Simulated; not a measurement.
Born–Oppenheimer molecular dynamics of a periodic cell of 12 atoms, PbBrF (surface PbBrF(111)). It starts from a partly relaxed structure (largest force component 0.07 eV/Å).

Computed with DFT LDA, scalar-relativistic, plane waves, PAW. Settings: accuracy low, cutoff 420 eV, k mesh 2x2x1, fermi-dirac smearing 0.05 eV, no spin polarisation.

```yaml
ensemble: NVE (velocity Verlet)
time_step: 2 fs
steps_asked: 190
starting_velocities_drawn_for: 2400 K
atoms_held: 2, 3, 5, 6
seed: 47315
```

Frames 20 fs apart, positions in Å, forces in eV/Å.

Velocities at 100.0 fs (Å/ps):

```
Pb 0.60 -0.89 -0.54
Pb 0.00 0.00 0.00
Br 0.00 0.00 0.00
Br -0.27 -2.47 -0.03
F 0.00 0.00 0.00
F 0.00 0.00 0.00
Pb 0.01 -1.16 1.34
Pb 1.09 1.93 0.54
Br 1.82 -2.23 1.58
Br -5.63 8.42 3.21
F -0.88 6.08 1.52
F 22.13 12.31 8.65
```

```xyz
12
Lattice="5.9114 0.0000 0.0000 -2.9557 8.1452 0.0000 0.0000 0.0000 18.0953" Properties=species:S:1:pos:R:3:forces:R:3 time_fs=100.0 energy_less_start_eV=1.095 T=1342
Pb 1.472 7.491 2.397 0.17 -0.46 -0.34
Pb 1.478 1.915 1.840 0.14 -1.21 -1.12
Br 4.434 3.012 1.413 0.12 0.08 0.00
Br -0.968 5.984 3.231 -1.01 0.24 1.02
F 2.956 0.000 1.000 -0.46 0.78 0.31
F 0.000 0.000 1.000 0.47 0.51 -0.10
Pb 1.413 0.302 5.316 0.87 -0.23 -0.49
Pb 4.623 2.996 4.151 -0.35 0.47 0.13
Br 1.630 3.874 4.144 0.06 0.15 0.15
Br 0.985 8.775 6.748 -0.14 0.03 -0.58
F 0.013 0.824 3.417 0.51 0.90 0.88
F 2.946 1.382 3.666 -0.38 -1.26 0.13
12
Lattice="5.9114 0.0000 0.0000 -2.9557 8.1452 0.0000 0.0000 0.0000 18.0953" Properties=species:S:1:pos:R:3:forces:R:3 time_fs=120.0 energy_less_start_eV=1.395 T=1052
Pb 1.486 7.471 2.384 0.13 0.00 0.05
Pb 1.478 1.915 1.840 0.16 -1.06 -0.77
Br 4.434 3.012 1.413 0.26 0.11 -0.19
Br -0.996 5.945 3.254 -0.73 0.78 0.78
F 2.956 0.000 1.000 -0.35 0.66 0.45
F 0.000 0.000 1.000 0.56 0.60 -0.01
Pb 1.421 0.278 5.339 0.89 -0.10 -0.28
Pb 4.644 3.041 4.165 0.34 1.27 0.73
Br 1.669 3.833 4.178 0.17 0.14 -0.02
Br 0.869 8.943 6.800 -0.12 -0.11 -0.37
F 0.047 1.011 3.521 0.44 0.07 0.28
F 3.292 1.452 3.819 -1.76 -2.37 -0.65
12
Lattice="5.9114 0.0000 0.0000 -2.9557 8.1452 0.0000 0.0000 0.0000 18.0953" Properties=species:S:1:pos:R:3:forces:R:3 time_fs=140.0 energy_less_start_eV=0.914 T=1517
Pb 1.502 7.449 2.372 -0.32 0.10 0.34
Pb 1.478 1.915 1.840 0.28 -1.10 -0.65
Br 4.434 3.012 1.413 0.20 0.01 0.03
Br -1.059 5.941 3.314 -0.44 0.70 0.60
F 2.956 0.000 1.000 -0.25 0.53 0.51
F 0.000 0.000 1.000 0.70 0.78 0.04
Pb 1.447 0.251 5.356 1.03 -0.20 -0.17
Pb 4.668 3.105 4.191 -0.60 0.04 0.40
Br 1.714 3.800 4.211 0.12 0.21 -0.11
Br 0.748 9.106 6.834 0.00 -0.02 -0.15
F 0.168 1.221 3.683 0.15 -0.44 -0.30
F 3.337 1.113 3.858 -0.86 -0.61 -0.54
12
Lattice="5.9114 0.0000 0.0000 -2.9557 8.1452 0.0000 0.0000 0.0000 18.0953" Properties=species:S:1:pos:R:3:forces:R:3 time_fs=160.0 energy_less_start_eV=0.822 T=1606
Pb 1.512 7.429 2.365 -0.52 -0.49 0.13
Pb 1.478 1.915 1.840 0.29 -1.25 -0.71
Br 4.434 3.012 1.413 0.18 -0.07 0.28
Br -1.144 5.970 3.404 -0.23 0.15 0.45
F 2.956 0.000 1.000 -0.21 0.49 0.51
F 0.000 0.000 1.000 0.84 1.00 0.03
Pb 1.490 0.220 5.370 0.68 -0.50 -0.05
Pb 4.682 3.173 4.224 -0.47 0.04 0.14
Br 1.766 3.777 4.240 0.10 0.43 -0.12
Br 0.627 9.269 6.860 0.23 0.16 -0.12
F 0.316 1.347 3.791 -0.35 -0.58 -0.52
F 3.192 0.632 3.794 -0.54 0.62 -0.01
12
Lattice="5.9114 0.0000 0.0000 -2.9557 8.1452 0.0000 0.0000 0.0000 18.0953" Properties=species:S:1:pos:R:3:forces:R:3 time_fs=180.0 energy_less_start_eV=1.108 T=1329
Pb 1.512 7.400 2.361 -0.29 -0.68 -0.30
Pb 1.478 1.915 1.840 0.18 -1.29 -0.73
Br 4.434 3.012 1.413 0.21 -0.07 0.45
Br -1.241 6.003 3.514 -0.21 -0.72 0.18
F 2.956 0.000 1.000 -0.11 0.42 0.50
F 0.000 0.000 1.000 0.78 0.99 0.10
Pb 1.546 0.180 5.384 -0.41 -0.46 0.47
Pb 4.687 3.241 4.260 -0.23 0.08 -0.01
Br 1.823 3.774 4.263 -0.02 0.47 -0.17
Br 0.518 9.439 6.880 0.49 0.25 -0.13
F 0.396 1.358 3.799 -0.59 -0.54 -0.37
F 2.944 0.274 3.721 0.20 1.54 0.01
12
Lattice="5.9114 0.0000 0.0000 -2.9557 8.1452 0.0000 0.0000 0.0000 18.0953" Properties=species:S:1:pos:R:3:forces:R:3 time_fs=200.0 energy_less_start_eV=1.225 T=1216
Pb 1.508 7.359 2.351 -0.29 -0.15 -0.40
Pb 1.478 1.915 1.840 0.09 -1.37 -0.55
Br 4.434 3.012 1.413 0.23 0.00 0.56
Br -1.348 6.005 3.634 -0.09 -0.94 -0.08
F 2.956 0.000 1.000 -0.01 0.32 0.48
F 0.000 0.000 1.000 0.54 0.76 0.28
Pb 1.593 0.132 5.407 -1.05 0.05 0.73
Pb 4.688 3.310 4.297 -0.06 -0.38 -0.11
Br 1.877 3.793 4.277 -0.36 0.28 -0.24
Br 0.432 9.621 6.894 0.56 0.20 -0.17
F 0.362 1.263 3.736 -0.54 -0.34 0.01
F 2.743 0.214 3.635 0.98 1.57 -0.50
12
Lattice="5.9114 0.0000 0.0000 -2.9557 8.1452 0.0000 0.0000 0.0000 18.0953" Properties=species:S:1:pos:R:3:forces:R:3 time_fs=220.0 energy_less_start_eV=1.066 T=1370
Pb 1.497 7.316 2.334 -0.31 0.52 -0.46
Pb 1.478 1.915 1.840 0.06 -1.61 -0.21
Br 4.434 3.012 1.413 0.19 0.14 0.66
Br -1.458 5.968 3.749 0.29 0.31 -0.33
F 2.956 0.000 1.000 0.04 0.21 0.29
F 0.000 0.000 1.000 0.31 0.51 0.41
Pb 1.624 0.086 5.440 -0.44 0.80 -0.55
Pb 4.688 3.371 4.331 0.10 -1.34 -0.18
Br 1.913 3.826 4.279 -0.72 0.12 -0.29
Br 0.372 9.811 6.899 0.37 -0.05 -0.24
F 0.222 1.098 3.673 -0.23 -0.17 0.30
F 2.711 0.453 3.482 0.34 0.55 0.59
12
Lattice="5.9114 0.0000 0.0000 -2.9557 8.1452 0.0000 0.0000 0.0000 18.0953" Properties=species:S:1:pos:R:3:forces:R:3 time_fs=240.0 energy_less_start_eV=1.345 T=1100
Pb 1.482 7.282 2.309 -0.05 1.04 -0.36
Pb 1.478 1.915 1.840 0.01 -1.52 -0.18
Br 4.434 3.012 1.413 0.09 0.25 0.68
Br -1.555 5.944 3.849 0.40 1.17 -0.52
F 2.956 0.000 1.000 -0.08 0.21 0.24
F 0.000 0.000 1.000 0.15 0.26 0.47
Pb 1.646 0.055 5.464 -0.18 1.47 -0.97
Pb 4.689 3.407 4.362 0.14 -2.15 -0.21
Br 1.915 3.865 4.268 -0.95 0.11 -0.33
Br 0.330 9.998 6.893 0.19 -0.30 -0.28
F 0.040 0.897 3.666 0.26 -0.09 0.36
F 2.757 0.807 3.435 0.03 -0.44 1.08
12
Lattice="5.9114 0.0000 0.0000 -2.9557 8.1452 0.0000 0.0000 0.0000 18.0953" Properties=species:S:1:pos:R:3:forces:R:3 time_fs=260.0 energy_less_start_eV=1.516 T=935
Pb 1.465 7.266 2.277 0.34 0.84 0.00
Pb 1.478 1.915 1.840 0.16 -1.42 -0.04
Br 4.434 3.012 1.413 0.06 0.23 0.61
Br -1.634 5.971 3.925 0.42 0.84 -0.58
F 2.956 0.000 1.000 -0.38 0.48 0.29
F 0.000 0.000 1.000 0.15 0.23 0.45
Pb 1.664 0.050 5.471 -0.12 1.78 -0.78
Pb 4.693 3.405 4.389 -0.05 -2.06 -0.19
Br 1.873 3.910 4.241 -0.97 0.18 -0.41
Br 0.298 10.172 6.874 0.18 -0.34 -0.22
F -0.095 0.679 3.730 0.50 0.12 0.29
F 2.808 1.081 3.591 -0.29 -0.88 0.57
12
Lattice="5.9114 0.0000 0.0000 -2.9557 8.1452 0.0000 0.0000 0.0000 18.0953" Properties=species:S:1:pos:R:3:forces:R:3 time_fs=280.0 energy_less_start_eV=1.499 T=951
Pb 1.455 7.265 2.246 0.61 0.27 0.46
Pb 1.478 1.915 1.840 0.25 -1.28 0.18
Br 4.434 3.012 1.413 0.05 0.09 0.50
Br -1.692 6.037 3.972 0.47 -0.23 -0.63
F 2.956 0.000 1.000 -0.68 0.76 0.18
F 0.000 0.000 1.000 0.27 0.36 0.38
Pb 1.680 0.078 5.465 -0.26 1.59 -0.05
Pb 4.695 3.365 4.412 -0.35 -1.31 -0.05
Br 1.784 3.964 4.194 -0.80 0.15 -0.55
Br 0.276 10.331 6.844 0.30 -0.15 -0.07
F -0.135 0.489 3.851 0.40 0.50 0.09
F 2.806 1.185 3.855 -0.28 -0.75 -0.45
12
Lattice="5.9114 0.0000 0.0000 -2.9557 8.1452 0.0000 0.0000 0.0000 18.0953" Properties=species:S:1:pos:R:3:forces:R:3 time_fs=300.0 energy_less_start_eV=1.577 T=876
Pb 1.456 7.269 2.223 0.64 -0.12 0.78
Pb 1.478 1.915 1.840 0.20 -1.10 0.15
Br 4.434 3.012 1.413 0.00 -0.02 0.40
Br -1.728 6.092 3.990 0.54 -1.03 -0.60
F 2.956 0.000 1.000 -0.83 0.86 0.05
F 0.000 0.000 1.000 0.40 0.47 0.30
Pb 1.689 0.133 5.459 -0.95 0.43 1.47
Pb 4.691 3.301 4.435 -0.52 -0.56 -0.01
Br 1.658 4.024 4.120 -0.43 -0.04 -0.57
Br 0.268 10.482 6.812 0.35 0.03 0.09
F -0.099 0.401 3.989 0.02 0.90 -0.21
F 2.766 1.153 4.018 0.57 0.17 -1.85
12
Lattice="5.9114 0.0000 0.0000 -2.9557 8.1452 0.0000 0.0000 0.0000 18.0953" Properties=species:S:1:pos:R:3:forces:R:3 time_fs=320.0 energy_less_start_eV=1.177 T=1263
Pb 1.468 7.272 2.213 0.29 -0.09 0.79
Pb 1.478 1.915 1.840 0.33 -1.01 0.03
Br 4.434 3.012 1.413 -0.07 -0.02 0.37
Br -1.737 6.102 3.979 0.50 -0.76 -0.23
F 2.956 0.000 1.000 -0.74 0.73 0.03
F 0.000 0.000 1.000 0.49 0.50 0.22
Pb 1.684 0.200 5.475 -0.26 0.40 0.36
Pb 4.678 3.226 4.457 -0.55 -0.21 -0.46
Br 1.511 4.082 4.021 0.01 -0.15 -0.39
Br 0.276 10.633 6.783 0.10 -0.14 0.23
F -0.055 0.490 4.089 -0.13 0.94 -0.23
F 2.809 1.125 3.859 0.04 -0.19 -0.73
```

Of the whole run (380 fs, mean temperature of the second half 1146 K): The conserved energy stayed within 0.16 meV per atom of its start (net change 0.052 meV per atom), so the integration is sound. The temperature averaged 0.48 of the 2400 K drawn at the start: a run that starts near a minimum puts about half its kinetic energy into the potential. A run of 0.38 ps of so small a system gives no equilibrium averages. Limits of this set-up: coarse k mesh, thin slab, slab without dipole correction, low accuracy level.

Run time: 13 min on 2 threads of Arm Neoverse V1, on a shared host, peak memory 1.1 GiB.
